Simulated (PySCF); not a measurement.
# C₄H₇ClGe: runs on many settings

Aim: see how C₄H₇ClGe (`C=[CH][GeH]([Cl])[CH]=C`) answers to the choice of functional, basis, grid and SCF options, and what happens with inputs that are wrong on purpose.

Programs: PySCF 2.14.0, with density-fitted response routines of our own. Each step states its level of theory. These are calculated values for one molecule in the gas phase, unless marked as measured. Atoms count from 0, in the outputs and in this text.

## 1. Starting geometry

13 atoms, charge 0, multiplicity 1; geometry from: GFN2-xTB.

Bonds of the start (Å): C0–C1 1.32, C1–Ge2 1.97, Ge2–Cl3 2.12, Ge2–C4 1.97, C4–C5 1.32, C0–H6 1.08, C0–H7 1.08, C1–H8 1.08, Ge2–H9 1.53, C4–H10 1.08, C5–H11 1.08, C5–H12 1.08.

## 2. Spin-spin couplings: PBE0/SBKJC-VDZ

The job: settings as JSON, then the geometry in Å.

```
{"job": {"kind": "j", "xc": "PBE0", "basis": "SBKJC-VDZ", "scf": {"aux": "cc-pvdz-ri", "level_shift": 2.0, "max_cycle": 94}}, "charge": 0, "multiplicity": 1}
C      2.504999    -1.031351     0.580115
C      1.293017    -0.589772     0.868859
Ge     0.259348     0.608238    -0.301526
Cl     0.026782     2.459381     0.696835
C     -1.530332    -0.078685    -0.745413
C     -2.662585     0.520695    -0.418557
H      3.058879    -1.683064     1.239727
H      2.997114    -0.757645    -0.340708
H      0.823706    -0.879057     1.801158
H      1.075938     0.878934    -1.561833
H     -1.556356    -1.016503    -1.284544
H     -3.630325     0.113405    -0.672115
H     -2.664574     1.455912     0.120275
```

Level: PBE0/SBKJC-VDZ indirect spin-spin coupling, non-relativistic, gas phase.

Launch:

```bash
$ OMP_NUM_THREADS=1 python probes_run.py task.json out
```

This one command runs all jobs of the session in turn.

The program printed:

```text
final grid: 107224 points
cycle   1  E = -45.0753743615  dE = -2.429e+00  |g| = 8.923e-01  |ddm| = 4.307e+00
cycle   2  E = -45.2952350619  dE = -2.199e-01  |g| = 5.315e-01  |ddm| = 7.464e-01
cycle   3  E = -45.3699912595  dE = -7.476e-02  |g| = 3.780e-01  |ddm| = 3.997e-01
cycle   4  E = -45.4067560015  dE = -3.676e-02  |g| = 2.824e-01  |ddm| = 3.112e-01
cycle   5  E = -45.4273422680  dE = -2.059e-02  |g| = 2.136e-01  |ddm| = 2.547e-01
cycle   6  E = -45.4392950335  dE = -1.195e-02  |g| = 1.618e-01  |ddm| = 2.052e-01
cycle   7  E = -45.4461135695  dE = -6.819e-03  |g| = 1.243e-01  |ddm| = 1.575e-01
cycle   8  E = -45.4500892428  dE = -3.976e-03  |g| = 9.715e-02  |ddm| = 1.222e-01
cycle   9  E = -45.4525322325  dE = -2.443e-03  |g| = 7.628e-02  |ddm| = 9.655e-02
cycle  10  E = -45.4540439614  dE = -1.512e-03  |g| = 6.018e-02  |ddm| = 7.645e-02
cycle  11  E = -45.4549804531  dE = -9.365e-04  |g| = 4.793e-02  |ddm| = 6.059e-02
cycle  12  E = -45.4555713671  dE = -5.909e-04  |g| = 3.841e-02  |ddm| = 4.823e-02
cycle  13  E = -45.4559506444  dE = -3.793e-04  |g| = 3.097e-02  |ddm| = 3.869e-02
cycle  14  E = -45.4562010126  dE = -2.504e-04  |g| = 2.496e-02  |ddm| = 3.145e-02
cycle  15  E = -45.4563614239  dE = -1.604e-04  |g| = 2.038e-02  |ddm| = 2.521e-02
cycle  16  E = -45.4564689480  dE = -1.075e-04  |g| = 1.665e-02  |ddm| = 2.054e-02
cycle  17  E = -45.4565407683  dE = -7.182e-05  |g| = 1.366e-02  |ddm| = 1.672e-02
cycle  18  E = -45.4565892814  dE = -4.851e-05  |g| = 1.124e-02  |ddm| = 1.369e-02
cycle  19  E = -45.4566221707  dE = -3.289e-05  |g| = 9.291e-03  |ddm| = 1.123e-02
cycle  20  E = -45.4566446016  dE = -2.243e-05  |g| = 7.717e-03  |ddm| = 9.224e-03
cycle  21  E = -45.4566601515  dE = -1.555e-05  |g| = 6.405e-03  |ddm| = 7.613e-03
cycle  22  E = -45.4566708447  dE = -1.069e-05  |g| = 5.343e-03  |ddm| = 6.283e-03
cycle  23  E = -45.4566782970  dE = -7.452e-06  |g| = 4.467e-03  |ddm| = 5.206e-03
cycle  24  E = -45.4566835307  dE = -5.234e-06  |g| = 3.734e-03  |ddm| = 4.329e-03
cycle  25  E = -45.4566871931  dE = -3.662e-06  |g| = 3.136e-03  |ddm| = 3.601e-03
cycle  26  E = -45.4566897743  dE = -2.581e-06  |g| = 2.638e-03  |ddm| = 3.001e-03
cycle  27  E = -45.4566915991  dE = -1.825e-06  |g| = 2.224e-03  |ddm| = 2.506e-03
cycle  28  E = -45.4566929003  dE = -1.301e-06  |g| = 1.875e-03  |ddm| = 2.098e-03
cycle  29  E = -45.4566938285  dE = -9.282e-07  |g| = 1.582e-03  |ddm| = 1.760e-03
cycle  30  E = -45.4566944889  dE = -6.604e-07  |g| = 1.338e-03  |ddm| = 1.476e-03
cycle  31  E = -45.4566949627  dE = -4.737e-07  |g| = 1.133e-03  |ddm| = 1.241e-03
cycle  32  E = -45.4566953028  dE = -3.401e-07  |g| = 9.603e-04  |ddm| = 1.044e-03
cycle  33  E = -45.4566955472  dE = -2.444e-07  |g| = 8.155e-04  |ddm| = 8.790e-04
cycle  34  E = -45.4566957236  dE = -1.765e-07  |g| = 6.928e-04  |ddm| = 7.408e-04
cycle  35  E = -45.4566958512  dE = -1.276e-07  |g| = 5.892e-04  |ddm| = 6.254e-04
cycle  36  E = -45.4566959435  dE = -9.232e-08  |g| = 5.018e-04  |ddm| = 5.283e-04
cycle  37  E = -45.4566960106  dE = -6.712e-08  |g| = 4.272e-04  |ddm| = 4.469e-04
cycle  38  E = -45.4566960592  dE = -4.857e-08  |g| = 3.647e-04  |ddm| = 3.780e-04
cycle  39  E = -45.4566960946  dE = -3.542e-08  |g| = 3.114e-04  |ddm| = 3.202e-04
cycle  40  E = -45.4566961205  dE = -2.582e-08  |g| = 2.662e-04  |ddm| = 2.713e-04
cycle  41  E = -45.4566961393  dE = -1.888e-08  |g| = 2.276e-04  |ddm| = 2.301e-04
cycle  42  E = -45.4566961531  dE = -1.381e-08  |g| = 1.947e-04  |ddm| = 1.951e-04
cycle  43  E = -45.4566961632  dE = -1.011e-08  |g| = 1.668e-04  |ddm| = 1.657e-04
cycle  44  E = -45.4566961707  dE = -7.414e-09  |g| = 1.430e-04  |ddm| = 1.407e-04
cycle  45  E = -45.4566961761  dE = -5.444e-09  |g| = 1.228e-04  |ddm| = 1.197e-04
cycle  46  E = -45.4566961801  dE = -4.012e-09  |g| = 1.055e-04  |ddm| = 1.018e-04
cycle  47  E = -45.4566961831  dE = -2.954e-09  |g| = 9.066e-05  |ddm| = 8.663e-05
cycle  48  E = -45.4566961853  dE = -2.181e-09  |g| = 7.796e-05  |ddm| = 7.375e-05
cycle  49  E = -45.4566961869  dE = -1.610e-09  |g| = 6.709e-05  |ddm| = 6.283e-05
cycle  50  E = -45.4566961881  dE = -1.192e-09  |g| = 5.777e-05  |ddm| = 5.355e-05
cycle  51  E = -45.4566961889  dE = -8.827e-10  |g| = 4.978e-05  |ddm| = 4.566e-05
cycle  52  E = -45.4566961896  dE = -6.536e-10  |g| = 4.296e-05  |ddm| = 3.897e-05
cycle  53  E = -45.4566961901  dE = -4.855e-10  |g| = 3.708e-05  |ddm| = 3.327e-05
cycle  54  E = -45.4566961904  dE = -3.619e-10  |g| = 3.201e-05  |ddm| = 2.841e-05
cycle  55  E = -45.4566961907  dE = -2.691e-10  |g| = 2.762e-05  |ddm| = 2.428e-05
level shift removed, Fock matrix diagonalised once more
converged SCF energy = -45.4566961907

Indirect spin-spin couplings (Hz)
  i      j    bonds     total        FC       PSO       DSO        SD
  0 C    1 C    1     -7.666     0.000    -7.758     0.092         -
  0 C    4 C    3      0.030     0.000     0.037    -0.008         -
  0 C    6 H    1      0.420    -0.010    -0.047     0.477         -
  0 C    7 H    1      0.429    -0.011    -0.054     0.494         -
  0 C    8 H    2     -1.936     0.009    -1.625    -0.321         -
  0 C    9 H    3     -0.094     0.000    -0.093    -0.001         -
  1 C    4 C    2     -0.022     0.000    -0.056     0.033         -
  1 C    5 C    3      0.010     0.000     0.017    -0.007         -
  1 C    6 H    2     -1.947     0.008    -1.600    -0.355         -
  1 C    7 H    2     -1.926     0.007    -1.603    -0.330         -
  1 C    8 H    1      0.301    -0.001    -0.214     0.516         -
  1 C    9 H    2     -0.041    -0.005    -0.084     0.047         -
  1 C   10 H    3      0.080    -0.000     0.051     0.030         -
  4 C    5 C    1     -7.634     0.000    -7.729     0.094         -
  4 C    8 H    3      0.084    -0.000     0.046     0.038         -
  4 C    9 H    2      0.081    -0.001     0.010     0.072         -
  4 C   10 H    1      0.375    -0.002    -0.139     0.516         -
  4 C   11 H    2     -1.940     0.008    -1.594    -0.354         -
  4 C   12 H    2     -1.894     0.007    -1.586    -0.315         -
  5 C    9 H    3     -0.117    -0.002    -0.022    -0.094         -
  5 C   10 H    2     -1.963     0.008    -1.654    -0.318         -
  5 C   11 H    1      0.432    -0.011    -0.046     0.489         -
  5 C   12 H    1      0.412    -0.011    -0.082     0.504         -
  6 H    7 H    2     -4.130    -2.913     0.916    -2.133         -
  6 H    8 H    3      9.492    10.522    -0.360    -0.670         -
  6 H    9 H    4     -0.619    -0.166     0.222    -0.674         -
  6 H   10 H    5     -0.167     0.044     0.135    -0.346         -
  6 H   11 H    6     -0.165     0.105     0.146    -0.417         -
  6 H   12 H    6     -0.244     0.022     0.134    -0.401         -
  7 H    8 H    3     12.875    14.682     0.091    -1.899         -
  7 H    9 H    4      0.452     0.131    -0.305     0.626         -
  7 H   11 H    6     -0.244     0.017     0.139    -0.401         -
  7 H   12 H    6     -0.223     0.014     0.110    -0.346         -
  8 H    9 H    3      5.299     5.734     0.319    -0.754         -
  8 H   11 H    5     -0.200     0.001     0.127    -0.327         -
  9 H   10 H    3     -0.115    -0.051     0.113    -0.177         -
  9 H   12 H    4     -0.886    -0.646     0.075    -0.314         -
 10 H   11 H    3      9.271    10.319    -0.373    -0.675         -
 10 H   12 H    3     12.424    14.218     0.085    -1.879         -
 11 H   12 H    2     -4.314    -3.141     0.908    -2.082         -
```

It took 8.7 s on 1 thread of Arm Neoverse V2, shared host.

The run ended normally, but its values are not to be used for the molecule: the fitting basis cc-pvdz-ri is not made for Coulomb and exchange fitting here; the basis SBKJC-VDZ leaves the core to a potential or lacks core functions, which properties at the nuclei need.

## 3. J couplings: HSE06/pcseg-1

Settings changed since step 2:

```diff
@@ -1,2 +1,2 @@
-{"job": {"kind": "j", "xc": "PBE0", "basis": "SBKJC-VDZ", "scf": {"aux": "cc-pvdz-ri", "level_shift": 2.0, "max_cycle": 94}}, "charge": 0, "multiplicity": 1}
+{"job": {"kind": "j", "xc": "HSE06", "basis": "pcseg-1", "grid": 3}, "charge": 0, "multiplicity": 1}
 C      2.504999    -1.031351     0.580115
```

Level: HSE06/pcseg-1 indirect spin-spin coupling, non-relativistic, gas phase.

The program printed:

```text
coarse grid: 51760 points
cycle   1  E = -2692.9038663885  dE = -1.466e-01  |g| = 4.429e-01  |ddm| = 3.710e+00
cycle   2  E = -2692.8831689273  dE =  2.070e-02  |g| = 5.115e-01  |ddm| = 1.121e+00
cycle   3  E = -2692.9579797447  dE = -7.481e-02  |g| = 4.592e-02  |ddm| = 6.467e-01
cycle   4  E = -2692.9582440248  dE = -2.643e-04  |g| = 3.797e-02  |ddm| = 8.475e-02
cycle   5  E = -2692.9586280596  dE = -3.840e-04  |g| = 6.705e-03  |ddm| = 3.739e-02
cycle   6  E = -2692.9586408796  dE = -1.282e-05  |g| = 1.290e-03  |ddm| = 9.029e-03
cycle   7  E = -2692.9586413700  dE = -4.904e-07  |g| = 6.225e-04  |ddm| = 1.781e-03
final grid: 164648 points
cycle   8  E = -2692.9585263796  dE =  4.048e-07  |g| = 1.249e-03  |ddm| = 2.303e-03
cycle   9  E = -2692.9585254483  dE =  9.313e-07  |g| = 2.370e-03  |ddm| = 3.176e-03
cycle  10  E = -2692.9585269329  dE = -1.485e-06  |g| = 1.286e-04  |ddm| = 2.113e-03
cycle  11  E = -2692.9585269139  dE =  1.899e-08  |g| = 1.973e-05  |ddm| = 1.429e-04
cycle  12  E = -2692.9585269188  dE = -4.863e-09  |g| = 8.220e-06  |ddm| = 2.737e-05
cycle  13  E = -2692.9585269188  dE = -6.366e-12  |g| = 1.660e-06  |ddm| = 8.803e-06
converged SCF energy = -2692.9585269188

Indirect spin-spin couplings (Hz)
  i      j    bonds     total        FC       PSO       DSO        SD
  0 C    1 C    1     83.171    92.815    -9.847     0.203         -
  0 C    4 C    3      2.669     2.695     0.055    -0.081         -
  0 C    6 H    1    163.200   162.722    -0.168     0.645         -
  0 C    7 H    1    158.753   158.129    -0.106     0.731         -
  0 C    8 H    2     -6.624    -4.795    -1.430    -0.399         -
  0 C    9 H    3      0.502     0.548    -0.096     0.050         -
  0 C   11 H    5      0.313     0.448     0.119    -0.254         -
  1 C    4 C    2      4.170     4.331    -0.106    -0.055         -
  1 C    5 C    3      2.106     2.150     0.030    -0.074         -
  1 C    6 H    2     -3.897    -2.190    -1.309    -0.398         -
  1 C    7 H    2     -4.643    -2.978    -1.374    -0.291         -
  1 C    8 H    1    157.928   156.968    -0.201     1.161         -
  1 C    9 H    2     11.038    11.674    -0.152    -0.484         -
  1 C   10 H    3     -0.007     0.061     0.001    -0.069         -
  1 C   12 H    4     -0.712    -0.451     0.011    -0.273         -
  4 C    5 C    1     84.274    93.885    -9.819     0.208         -
  4 C    6 H    4      1.030     1.203     0.099    -0.273         -
  4 C    7 H    4     -0.157     0.119     0.020    -0.295         -
  4 C    8 H    3     -0.446    -0.406    -0.004    -0.036         -
  4 C    9 H    2     10.131    10.734    -0.079    -0.524         -
  4 C   10 H    1    157.692   156.650    -0.111     1.153         -
  4 C   11 H    2     -3.311    -1.619    -1.300    -0.392         -
  4 C   12 H    2     -5.049    -3.422    -1.377    -0.250         -
  5 C    7 H    5     -0.171     0.036     0.099    -0.306         -
  5 C    9 H    3      3.429     3.864     0.105    -0.540         -
  5 C   10 H    2     -7.042    -5.180    -1.465    -0.397         -
  5 C   11 H    1    162.202   161.709    -0.170     0.664         -
  5 C   12 H    1    161.020   160.417    -0.180     0.783         -
  6 H    7 H    2     -0.745    -0.228     2.700    -3.217         -
  6 H    8 H    3     10.494    10.659     0.190    -0.355         -
  6 H    9 H    4     -0.631    -0.160     0.704    -1.176         -
  6 H   10 H    5     -0.295     0.031     0.355    -0.681         -
  6 H   11 H    6     -0.227     0.171     0.415    -0.812         -
  6 H   12 H    6     -0.494     0.060     0.396    -0.951         -
  7 H    8 H    3     14.687    15.997     1.636    -2.945         -
  7 H    9 H    4      1.645     0.191    -0.697     2.150         -
  7 H   10 H    5     -0.294     0.027     0.113    -0.434         -
  7 H   11 H    6     -0.506     0.047     0.401    -0.954         -
  7 H   12 H    6     -0.812     0.034     0.343    -1.190         -
  8 H    9 H    3      4.008     6.671     0.927    -3.590         -
  8 H   11 H    5     -0.306    -0.026     0.337    -0.616         -
  8 H   12 H    5     -0.232     0.005     0.069    -0.306         -
  9 H   10 H    3     -0.790    -0.165     0.268    -0.892         -
  9 H   11 H    4     -0.562     0.522     0.630    -1.715         -
  9 H   12 H    4     -2.245    -0.572     0.355    -2.028         -
 10 H   11 H    3     10.278    10.460     0.184    -0.366         -
 10 H   12 H    3     14.199    15.474     1.612    -2.888         -
 11 H   12 H    2     -0.919    -0.491     2.664    -3.093         -
```

It took 28 s on 1 thread of Arm Neoverse V2, shared host; peak memory 0.79 GiB.

The basis is not made for couplings: without tight functions at the nuclei these values are rough.

A choice of the couplings up to four bonds, sorted by the number of bonds, with means over like pairs; isotopes 13C, 1H:

```
 pair  bonds  J (Hz)  Fermi contact (Hz)  dihedral (°)
C0–H6      1   162.7               162.2             –
C0–H7      1   159.9               159.3             –
C1–H8      1   157.8               156.8             –
C0–C1      1    83.7                93.3             –
C1–H9      2    10.6                11.2             –
C0–H8      2    -6.8                -5.0             –
C1–H7      2    -4.8                -3.2             –
C1–C4      2     4.2                 4.3             –
C1–H6      2    -3.6                -1.9             –
H7–H8      3    14.4                15.7          -180
H6–H8      3    10.4                10.6             0
C0–C4      3     2.4                 2.4           126
C0–H9      3     2.0                 2.2             –
H8–H9      3     1.6                 3.3             –
```

Means hide unlike values in this fixed geometry: H8–H9 from -0.8 to 4.0 Hz. They hold only if the pairs exchange fast.

The spin-dipole term was not solved, so all couplings lack that part.

The response was solved for the nuclei of C, H alone, so couplings that need other nuclei can be missing.

Quadrupole couplings from the field gradients of the same density:

```
atom  isotope  eQq/h (MHz)     η
 Ge2     73Ge        -68.8  0.15
 Cl3     35Cl        -45.2  0.02
```

(Continued in part 2 of 2.)
